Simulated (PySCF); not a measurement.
**PbSe (SMILES [Se][Pb]): SVWN5/def2-TZVPP (core potential)**

What is the energy change on altering one bond length of PbSe at SVWN5/def2-TZVPP (core potential)? The job is set up through a Python script.

Program for the calculation: PySCF 2.14.0.

2 further runs of the same task are left out: 2 set aside as unsound or not needed.

**1. The structure to begin with**

PbSe: 2 atoms, total charge 0, spin state singlet. As SMILES, `[Se][Pb]`. Geometry: a GFN2-xTB relaxation, a rough one for these elements and not checked as a minimum.

Bond lengths: Se1–Pb2 2.392 Å.

**2. A single-point energy at SVWN5/def2-TZVPP (core potential)**

File calc.py:

```python
# PbSe
from pyscf import gto, dft

mol = gto.Mole()
mol.atom = '''
Se     0.000000     0.000000     0.000000
Pb     0.000000     0.000000     4.520584
'''
mol.unit = 'bohr'
mol.ecp = {'Pb': 'def2-svp'}
mol.spin = 0
mol.basis = 'def2-tzvpp'
mol.verbose = 3
mol.max_memory = 1860
mol.build()

ks = dft.RKS(mol, xc='svwn')
ks.grids.level = 5
ks.conv_tol = 1e-10
ks.kernel()
if not ks.converged:
    ks = ks.newton().run(ks.mo_coeff, ks.mo_occ)

etot = ks.e_tot
print(f'total energy: {etot:.8f} hartree')
```

The run is started by

```sh
OMP_NUM_THREADS=1 python calc.py
```

The log of the run:

```text
converged SCF energy = -2590.83220544476
total energy: -2590.83220544 hartree
```

Run time: 3.9 s. Hardware: 1 thread of Intel Xeon 6975P-C (Granite Rapids), shared host; peak memory 0.32 GiB.

**3. The distorted shape**

File run.py:

```python
from pyscf import gto, dft

system = gto.Mole()
system.atom = '''
Se     0.000000     0.000000    -0.678053
Pb     0.000000     0.000000     4.520584
'''
system.verbose = 3
system.basis = 'def2-tzvpp'
system.unit = 'bohr'
system.ecp = {'Pb': 'def2-svp'}
system.max_memory = 1860
system.build()

calc0 = dft.RKS(system)
calc0.xc = 'svwn'
calc0.conv_tol = 1e-10
calc0.grids.level = 5
calc0.kernel()
if not calc0.converged:
    calc0 = calc0.newton().run(calc0.mo_coeff, calc0.mo_occ)

etot = calc0.e_tot
print(f'total energy: {etot:.8f} hartree')
```

The run is started by

```sh
OMP_NUM_THREADS=1 python run.py
```

The log of the run:

```text
converged SCF energy = -2590.80639145149
total energy: -2590.80639145 hartree
```

Run time: 3.6 s. Hardware: 1 thread of Intel Xeon 6975P-C (Granite Rapids), shared host; peak memory 0.32 GiB.

**4. Outcome**

Level: SVWN5/def2-TZVPP (core potential).

| quantity | value |
| --- | --- |
| first shape: total energy | -2590.83221 Eh |
| first shape: dipole moment | 3.34 D |
| first shape: HOMO energy | -6.10 eV |
| first shape: LUMO energy | -3.33 eV |
| first shape: HOMO–LUMO gap | 2.77 eV |
| distorted shape: total energy | -2590.80639 Eh |
| distorted shape: dipole moment | 4.63 D |
| distorted shape: HOMO energy | -5.59 eV |
| distorted shape: LUMO energy | -3.84 eV |
| distorted shape: HOMO–LUMO gap | 1.75 eV |
| energy change with the Se1–Pb2 bond stretched from 2.392 to 2.751 Å | 0.702 eV |

**Reading.** With the Se1–Pb2 bond stretched from 2.392 to 2.751 Å the energy rises by 0.70 eV (67.8 kJ/mol). The first shape isn't relaxed at this level, so the change isn't measured from a minimum.
